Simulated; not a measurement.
# Be2ZnO3: what a guessed cell relaxes into

Aim: relax a trial structure of Be2ZnO3 and see where it ends.

Computed with an electronic-structure code (DFT PBE, scalar-relativistic, plane waves, PAW, unless a step's input says otherwise).

**1. The system as given**

It takes space group P6_3mc (No. 186, hexagonal). Conventional cell: a = 2.985 Å, b = 2.985 Å, c = 14.602 Å, α = 90.00°, β = 90.00°, γ = 120.00°. Be (site symmetry 3m) is surrounded by 4 O at 1.83 Å. Around Zn (site symmetry 3m) lie 4 O at 1.83 Å. Around O (site symmetry 3m) lie 4 Be at 1.83 Å. O (site symmetry 3m) has 1 Zn at 1.83 Å and 3 Be at 1.83 Å as nearest neighbours. O (site symmetry 3m) has 1 Be at 1.83 Å and 3 Zn at 1.83 Å as nearest neighbours.

Structure file:

```xyz
12
Lattice="2.9849 0.0000 0.0000 -1.4925 2.5850 0.0000 0.0000 0.0000 14.6023" Properties=species:S:1:pos:R:3 pbc="T T T"
Be    0.0000    1.7234    2.4337
Be    0.0000    1.7234   12.1685
Be    1.4925    0.8617    4.8674
Be    1.4925    0.8617    9.7348
Zn    0.0000    1.7234    7.3011
Zn    1.4925    0.8617    0.0000
O     0.0000    1.7234    4.2590
O     0.0000    1.7234    9.1264
O     0.0000    1.7234   13.9938
O     1.4925    0.8617    1.8253
O     1.4925    0.8617    6.6927
O     1.4925    0.8617   11.5601
```

The start is an ordering of an alloy on its end members' structure types: elements ordered on the sites of the BeO type, Be/Zn on Be (P6_3mc, No. 186).

**2. A first look at the guess**

Input file input.yaml:

```yaml
crystal:
  lattice:
    - [2.98493685, 0.0, 0.0]
    - [-1.49246842, 2.58503114, 0.0]
    - [0.0, 0.0, 14.60225831]
  atoms:
    - { symbol: Be, position: [0.33333333, 0.66666667, 0.16666667] }
    - { symbol: Be, position: [0.33333333, 0.66666667, 0.83333333] }
    - { symbol: Be, position: [0.66666667, 0.33333333, 0.33333333] }
    - { symbol: Be, position: [0.66666667, 0.33333333, 0.66666667] }
    - { symbol: Zn, position: [0.33333333, 0.66666667, 0.5] }
    - { symbol: Zn, position: [0.66666667, 0.33333333, 0.0] }
    - { symbol: O, position: [0.33333333, 0.66666667, 0.29166667] }
    - { symbol: O, position: [0.33333333, 0.66666667, 0.625] }
    - { symbol: O, position: [0.33333333, 0.66666667, 0.95833333] }
    - { symbol: O, position: [0.66666667, 0.33333333, 0.125] }
    - { symbol: O, position: [0.66666667, 0.33333333, 0.45833333] }
    - { symbol: O, position: [0.66666667, 0.33333333, 0.79166667] }
basis:
  ecutwfc: 420
kpoints:
  mp_grid: { grid: [6, 6, 2] }
hamiltonian:
  xc: pbe
scf:
  occupations: { method: gaussian, width: 0.1 }
  lower_state_search: "off"
output:
  forces: true
  stress: true
  eigenvalues: true
```

Started as:

```bash
$ dft run input.yaml --threads 1 --pin off --max-ram 2560MiB --backend cpu --events-out ev --progress --plain --runs-dir out
```

Log, shortened:

```text
[...]
SCF converged after 7 iterations
Free energy (F): -10422.117581 eV
[...]
E sigma→0 (E₀):  -10422.117581 eV
Fermi energy:    8.037947 eV
[...]
--- Forces (eV/Å), atoms counted from 1 ---
  atom   1  Be    -0.00000000     0.00000000     0.32365795
  atom   2  Be     0.00000000     0.00000000    -0.09934990
  atom   3  Be     0.00000000    -0.00000000    -0.09934990
  atom   4  Be     0.00000000    -0.00000000     0.32365795
  atom   5  Zn     0.00000000     0.00000000    -0.27954777
  atom   6  Zn     0.00000000    -0.00000000    -0.27954777
  atom   7  O     -0.00000000    -0.00000000     0.04534836
  atom   8  O      0.00000000    -0.00000000     4.27906030
[...]
--- Stress (GPa, compression-positive) ---
       -2.333441       0.000000       0.000000
        0.000000      -2.333441       0.000000
       -0.000000      -0.000000      -3.349798
  P = ⅓ Tr σ = -2.6722 GPa (-26.722 kbar)
--- Band table (eV; the first three rows and the last of 14) ---
[...]
```

Wall time 5.6 s (1 thread of Arm Neoverse V2, shared host); peak memory 0.34 GiB.

From the probe: pressure -2.7 GPa, largest force 4.28 eV/Å, gap on this mesh 2.43 eV. A cheap, loose relaxation comes first.

(Continued in part 2 of 3.)
